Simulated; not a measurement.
**C2H5BBrCl: energies of removing a hydrogen**

The task is energies of removing a hydrogen, for C2H5BBrCl. SMILES: BC(C)(Cl)Br.

Computed with an electronic-structure code, driven from Python. Level of theory: r2SCAN0/def2-TZVP.

### 1 The system

Bond lengths: B1–C2 1.537 Å, C2–C3 1.530 Å, C2–Cl4 1.818 Å, C2–Br5 1.946 Å, B1–H6 1.232 Å, B1–H7 1.189 Å, C3–H8 1.076 Å, C3–H9 1.135 Å, C3–H10 1.117 Å. Angles (14 of 15 angles, heavy atoms first): B1–C2–C3 109.1°, B1–C2–Cl4 110.6°, B1–C2–Br5 110.2°, C3–C2–Cl4 110.5°, C3–C2–Br5 109.3°, Cl4–C2–Br5 107.1°, C2–B1–H6 121.0°, C2–B1–H7 123.2°, C2–C3–H8 111.5°, C2–C3–H9 106.3°, C2–C3–H10 109.6°, H6–B1–H7 115.5°, H8–C3–H9 108.5°, H8–C3–H10 114.3°.

c2h5bbrcl.xyz, read by the script:

```xyz
10

B    -1.11240    0.71720    0.48390
C     0.35170    0.33960    0.20880
C     0.39270   -0.97760   -0.56780
Cl    1.27730    0.18960    1.76630
Br    1.21850    1.73210   -0.83870
H    -1.89140    0.95230   -0.44160
H    -1.54350    0.90250    1.57620
H    -0.04400   -0.87330   -1.54540
H     1.48980   -1.24090   -0.69000
H    -0.05560   -1.79270    0.05140
```

### 2 The code

The input, run_bde.py:

```python
"""Cost of removing each kind of hydrogen from C2H5BBrCl, fragments frozen."""

import dft as az


def energy(molecule, charge=0, unpaired=0):
    calc = (
        molecule.calculation()
        .basis(gaussian="def2-TZVP")
        .functional("R2SCAN0")
    )
    if charge:
        calc = calc.charge(charge)
    if unpaired:
        calc = calc.spin("collinear", total=unpaired)
    return calc.run(threads=1).report["free_energy_ev"]

def without(molecule, index):
    rest = az.Crystal.molecule()
    for i, site in enumerate(molecule.cartesian_sites):
        if i != index:
            rest = rest.atom(site.symbol, site.position_ang)
    return rest

c2h5bbrcl = az.Crystal.molecule_from_extxyz("c2h5bbrcl.xyz")

whole = energy(c2h5bbrcl, 0)
hydrogen = energy(az.Crystal.molecule().atom("H", (0, 0, 0)), 0, 1)
print(f"E(molecule) = {whole:.5f} eV, E(H) = {hydrogen:.5f} eV")
for index in [6, 9]:
    radical = energy(without(c2h5bbrcl, index), 0, 1)
    print(f"H{index}: homolysis {23.060548 * (radical + hydrogen - whole):.1f} kcal/mol")
```

### 3 What the engine is handed

The package turns the script's settings into the engine's input (first run):

```yaml
crystal:
  periodic: [false, false, false]
  atoms:
    - { symbol: B, position_ang: [-1.1124, 0.7172, 0.4839] }
    - { symbol: C, position_ang: [0.3517, 0.3396, 0.2088] }
    - { symbol: C, position_ang: [0.3927, -0.9776, -0.5678] }
    - { symbol: Cl, position_ang: [1.2773, 0.1896, 1.7663] }
    - { symbol: Br, position_ang: [1.2185, 1.7321, -0.8387] }
    - { symbol: H, position_ang: [-1.8914, 0.9523, -0.4416] }
    - { symbol: H, position_ang: [-1.5435, 0.9025, 1.5762] }
    - { symbol: H, position_ang: [-0.044, -0.8733, -1.5454] }
    - { symbol: H, position_ang: [1.4898, -1.2409, -0.69] }
    - { symbol: H, position_ang: [-0.0556, -1.7927, 0.0514] }
basis:
  gaussian:
    orbitals: def2-TZVP
hamiltonian:
  xc: r2scan0
```

### 4 The run

The run is started by

```sh
$ python run_bde.py
```

Standard output:

```text
E(molecule) = -85397.96480 eV, E(H) = -13.60215 eV
H6: homolysis 104.6 kcal/mol
H9: homolysis 110.9 kcal/mol
```

Wall time 2.2 min (1 thread of Arm Neoverse V1, shared host); peak memory 0.83 GiB.

### 5 Inputs of later runs

The engine's inputs for the other runs:

Run 2, against run 1:

```diff
@@ -4,10 +4 @@
-    - { symbol: B, position_ang: [-1.1124, 0.7172, 0.4839] }
-    - { symbol: C, position_ang: [0.3517, 0.3396, 0.2088] }
-    - { symbol: C, position_ang: [0.3927, -0.9776, -0.5678] }
-    - { symbol: Cl, position_ang: [1.2773, 0.1896, 1.7663] }
-    - { symbol: Br, position_ang: [1.2185, 1.7321, -0.8387] }
-    - { symbol: H, position_ang: [-1.8914, 0.9523, -0.4416] }
-    - { symbol: H, position_ang: [-1.5435, 0.9025, 1.5762] }
-    - { symbol: H, position_ang: [-0.044, -0.8733, -1.5454] }
-    - { symbol: H, position_ang: [1.4898, -1.2409, -0.69] }
-    - { symbol: H, position_ang: [-0.0556, -1.7927, 0.0514] }
+    - { symbol: H, position_ang: [0.0, 0.0, 0.0] }
@@ -18,0 +10,3 @@
+magnetization:
+  spin_polarized: true
+  initial_magnetization: 1.0
```

Run 3, against run 1:

```diff
@@ -10 +9,0 @@
-    - { symbol: H, position_ang: [-1.5435, 0.9025, 1.5762] }
@@ -18,0 +18,3 @@
+magnetization:
+  spin_polarized: true
+  initial_magnetization: 1.0
```

Run 4, against run 1:

```diff
@@ -13 +12,0 @@
-    - { symbol: H, position_ang: [-0.0556, -1.7927, 0.0514] }
@@ -18,0 +18,3 @@
+magnetization:
+  spin_polarized: true
+  initial_magnetization: 1.0
```

### 6 What the script built

Run 4 starts from these 9 atoms:

```xyz
9

B    -1.112    0.717    0.484
C     0.352    0.340    0.209
C     0.393   -0.978   -0.568
Cl    1.277    0.190    1.766
Br    1.218    1.732   -0.839
H    -1.891    0.952   -0.442
H    -1.544    0.902    1.576
H    -0.044   -0.873   -1.545
H     1.490   -1.241   -0.690
```

### 7 The engine's runs

One row for each of the 4 runs:

```
run     system  unpaired or total moment  energy (eV)  <S²>  SCF cycles  CPU time (s)
  1  C2H5BBrCl                   not set  -85397.9648  0.00          18            24
  2          H                         1     -13.6022  0.75           8          0.31
  3  C2H4BBrCl                         1  -85379.8270  0.75          22            56
  4  C2H4BBrCl                         1  -85379.5532  0.76          23            51
```

Totals carry meaning only in balanced differences at one level of theory.

### 8 What came out

```
                                              quantity                                value
weakest bond to hydrogen among those tried (homolysis)  H6 (counted from 0), 104.6 kcal/mol
                                         runs compared                                    4
```

**Reading.** The fragments aren't relaxed and zero-point energy is left out, so these aren't bond dissociation enthalpies. The dearest, run 3, took some 200 times as long as run 2. Notes:
- The geometry is a force-field or estimated start, not a minimum of this method, and the basis set is short of its limit. All parts are taken at fixed geometry, without zero-point energy.
- The spin-orbit lowering of heavy atoms is left out.
